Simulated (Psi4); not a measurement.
# CH2I2 (diiodomethane) at BLYP/def2-SVP (core potential)

Aim: the vertical singlet–triplet gap of CH2I2 (diiodomethane) at BLYP/def2-SVP (core potential), from 2 runs. 

The results are computed with Psi4 1.11.

10 further runs of the same task are left out: 9 that didn't finish, 1 set aside as unsound or not needed.

### Step 1. The molecule

CH2I2 has 5 atoms, charge 0, and is taken as a singlet. SMILES: `ICI`. The shape is that of a PBE0-D4/def2-TZVP optimisation.

Bond lengths: I1–C2 2.122 Å, C2–I3 2.122 Å, C2–H4 1.084 Å, C2–H5 1.084 Å. Angles: I1–C2–I3 115.2°, I1–C2–H4 107.5°, I1–C2–H5 107.5°, I3–C2–H4 107.5°, I3–C2–H5 107.5°, H4–C2–H5 111.7°.

### Step 2. Energy and forces at BLYP/def2-SVP (core potential)

The input, input.in:

```
memory 1.6 GB

molecule molecule1 {
  0 1
  I     -0.649400    -0.998600     1.624400
  C     -0.133200     0.090700    -0.122200
  I      1.923900     0.045000    -0.642100
  H     -0.403500     1.126400     0.047700
  H     -0.688000    -0.337100    -0.949100
  symmetry c1
}

set basis def2-SVP
set reference rks
set puream true
set e_convergence 1e-09
set d_convergence 1e-08
set scf_type pk
set dft_radial_points 99
set dft_spherical_points 590

gradient("blyp")
print_variables()
```

Launch:

```
$ psi4 input.in input.out -n 1
```

input.out:

```text
[...]
    !!!  WARNING: ECP capability is in beta. Please check occupations closely.  !!!
[...]
  Running in c1 symmetry.
[...]
  Nuclear repulsion =  193.142789874403377
[...]
  Multiplicity = 1
[...]
  Nalpha       = 29
  Nbeta        = 29
[...]
    Number of basis functions: 76
[...]
   @RKS iter   1:  -634.18466164536846   -5.04793e+00   9.95563e-03 ADIIS/DIIS
[...]
   @RKS iter  11:  -634.52905473555825   -3.41061e-11   4.84070e-09 DIIS
[...]
    Orbital Energies [Eh]
    ---------------------
    Doubly Occupied:
       1A    -10.004266     2A     -6.611873     3A     -6.611866
       4A     -4.682242     5A     -4.682235     6A     -4.665530
       7A     -4.665523     8A     -4.665030     9A     -4.665023
      10A     -1.817218    11A     -1.817095    12A     -1.812324
      13A     -1.812247    14A     -1.811885    15A     -1.811842
      16A     -1.798227    17A     -1.798225    18A     -1.798215
      19A     -1.798213    20A     -0.712301    21A     -0.634612
      22A     -0.563524    23A     -0.418801    24A     -0.361258
      25A     -0.340465    26A     -0.235879    27A     -0.228315
      28A     -0.223420    29A     -0.216436
[...]
  @RKS Final Energy:  -634.52905473555825
   => Energetics <=
    Nuclear Repulsion Energy =            193.1427898744033769
    One-Electron Energy =               -1473.3180639854097080
    Two-Electron Energy =                 696.1248084069192146
    DFT Exchange-Correlation Energy =     -50.4785890314711807
    Empirical Dispersion Energy =           0.0000000000000000
    VV10 Nonlocal Energy =                  0.0000000000000000
    Total Energy =                       -634.5290547355582476
[...]
 Multipole Moments:
 ------------------------------------------------------------------------------------
     Multipole            Electronic (a.u.)      Nuclear  (a.u.)        Total (a.u.)
 ------------------------------------------------------------------------------------
 L = 1.  Multiply by 2.5417464519 to convert [e a0] to [Debye]
 Dipole X            :          8.1668557           -8.4473213           -0.2804656
 Dipole Y            :         -6.0158449            6.2223645            0.2065196
 Dipole Z            :          6.5019047           -6.7250669           -0.2231623
 Magnitude           :                                                    0.4136577
[...]
  -Total Gradient:
     Atom            X                  Y                   Z
    ------   -----------------  -----------------  -----------------
       1        0.007420216297     0.010115061111    -0.016968504875
       2        0.002523557413    -0.001881522531     0.002027420558
       3       -0.019843863237    -0.000948393854     0.007057849397
       4        0.003546106408    -0.010871275024    -0.000983263637
       5        0.006356255424     0.003584452850     0.008868312975
[...]
```

Run time: 14 s. Hardware: 1 thread of Intel Xeon Platinum 8488C (Sapphire Rapids), shared host; peak memory 0.78 GiB.

### Step 3. The triplet, same level

The input, ch2i2.py:

```python
import psi4

psi4.set_memory('1600 MB')
psi4.set_num_threads(1)
psi4.core.set_output_file('run.log', False)

molecule = psi4.geometry("""
0 3
I     -0.649400    -0.998600     1.624400
C     -0.133200     0.090700    -0.122200
I      1.923900     0.045000    -0.642100
H     -0.403500     1.126400     0.047700
H     -0.688000    -0.337100    -0.949100
units angstrom
symmetry c1
no_reorient
no_com
""")

psi4.set_options({
    'basis': 'def2-SVP',
    'reference': 'uks',
    'puream': True,
    'e_convergence': 1e-09,
    'd_convergence': 1e-08,
    'scf_type': 'pk',
    'dft_radial_points': 99,
    'dft_spherical_points': 590,
    'maxiter': 200,
})

energy_value, wavefunction = psi4.gradient('blyp', molecule=molecule, return_wfn=True)
print('gradient / Eh bohr^-1')
print(energy_value.np.round(6))
print(f'energy = {wavefunction.energy():.10f} Eh')
```

Launch:

```
$ python ch2i2.py
```

run.log:

```text
[...]
    !!!  WARNING: ECP capability is in beta. Please check occupations closely.  !!!
[...]
  Running in c1 symmetry.
[...]
  Nuclear repulsion =  193.142789874403377
[...]
  Multiplicity = 3
[...]
  Nalpha       = 30
  Nbeta        = 28
[...]
    Number of basis functions: 76
[...]
   @UKS iter   1:  -634.00812852498234   -4.82302e+00   1.06486e-02 DIIS/ADIIS
[...]
   @UKS iter  18:  -634.39935712146973    0.00000e+00   4.85059e-09 DIIS
[...]
   @S^2 Observed:                2.001711642E+00
[...]
    Orbital Energies [Eh]
    ---------------------
    Alpha Occupied:
       1A     -9.947113     2A     -6.627970     3A     -6.627964
       4A     -4.693538     5A     -4.693532     6A     -4.688358
       7A     -4.688351     8A     -4.679171     9A     -4.679165
      10A     -1.830837    11A     -1.830680    12A     -1.830610
      13A     -1.830583    14A     -1.822759    15A     -1.822719
      16A     -1.818546    17A     -1.818534    18A     -1.817106
      19A     -1.817087    20A     -0.709770    21A     -0.650318
      22A     -0.562286    23A     -0.398275    24A     -0.359085
      25A     -0.335800    26A     -0.260390    27A     -0.248829
      28A     -0.240307    29A     -0.232788    30A     -0.091055
    Alpha Virtual:
[...]
  @UKS Final Energy:  -634.39935712146973
   => Energetics <=
    Nuclear Repulsion Energy =            193.1427898744033769
    One-Electron Energy =               -1472.7938321089804958
    Two-Electron Energy =                 695.7439832118352570
    DFT Exchange-Correlation Energy =     -50.4922980987279644
    Empirical Dispersion Energy =           0.0000000000000000
    VV10 Nonlocal Energy =                  0.0000000000000000
    Total Energy =                       -634.3993571214697340
[...]
 Multipole Moments:
 ------------------------------------------------------------------------------------
     Multipole            Electronic (a.u.)      Nuclear  (a.u.)        Total (a.u.)
 ------------------------------------------------------------------------------------
 L = 1.  Multiply by 2.5417464519 to convert [e a0] to [Debye]
 Dipole X            :        -56.8868327           56.6384935           -0.2483392
 Dipole Y            :         42.7139453          -42.5311210            0.1828243
 Dipole Z            :        -43.5155494           43.3180030           -0.1975464
 Magnitude           :                                                    0.3662262
[...]
  -Total Gradient:
     Atom            X                  Y                   Z
    ------   -----------------  -----------------  -----------------
       1        0.011407839723     0.033244450096    -0.052065130364
       2        0.034401403305    -0.025348633970     0.027386562961
       3       -0.061524036809     0.003670388332     0.012169624266
       4        0.005947646759    -0.015607113368    -0.000439472955
       5        0.009767620767     0.004040555614     0.012948799610
[...]
```

The script printed:

```text
gradient / Eh bohr^-1
[[ 0.011408  0.033244 -0.052065]
 [ 0.034401 -0.025349  0.027387]
 [-0.061524  0.00367   0.01217 ]
 [ 0.005948 -0.015607 -0.000439]
 [ 0.009768  0.004041  0.012949]]
energy = -634.3993571215 Eh
```

It took 22 s on 1 thread of Intel Xeon Platinum 8488C (Sapphire Rapids), shared host; peak memory 0.78 GiB.

### Step 4. Summary of results

Level: BLYP/def2-SVP (core potential).

| quantity | value |
| --- | --- |
| singlet: total energy | -634.52905 Eh |
| singlet: dipole moment | 1.05 D |
| singlet: HOMO energy | -5.89 eV |
| singlet: LUMO energy | -2.38 eV |
| singlet: HOMO–LUMO gap | 3.51 eV |
| singlet: largest force on an atom | 1.085 eV/Å |
| triplet: total energy | -634.39936 Eh |
| triplet: dipole moment | 0.93 D |
| triplet: HOMO energy (highest over α and β) | -2.48 eV |
| triplet: ⟨S²⟩ | 2.002 |
| triplet: largest force on an atom | 3.231 eV/Å |
| vertical energy of the triplet above the singlet | 3.529 eV |

At this shape the triplet lies 3.53 eV (81 kcal/mol) above the singlet. The largest force (singlet) is 1.09 eV/Å: the shape isn't a stationary point for this species at this level.
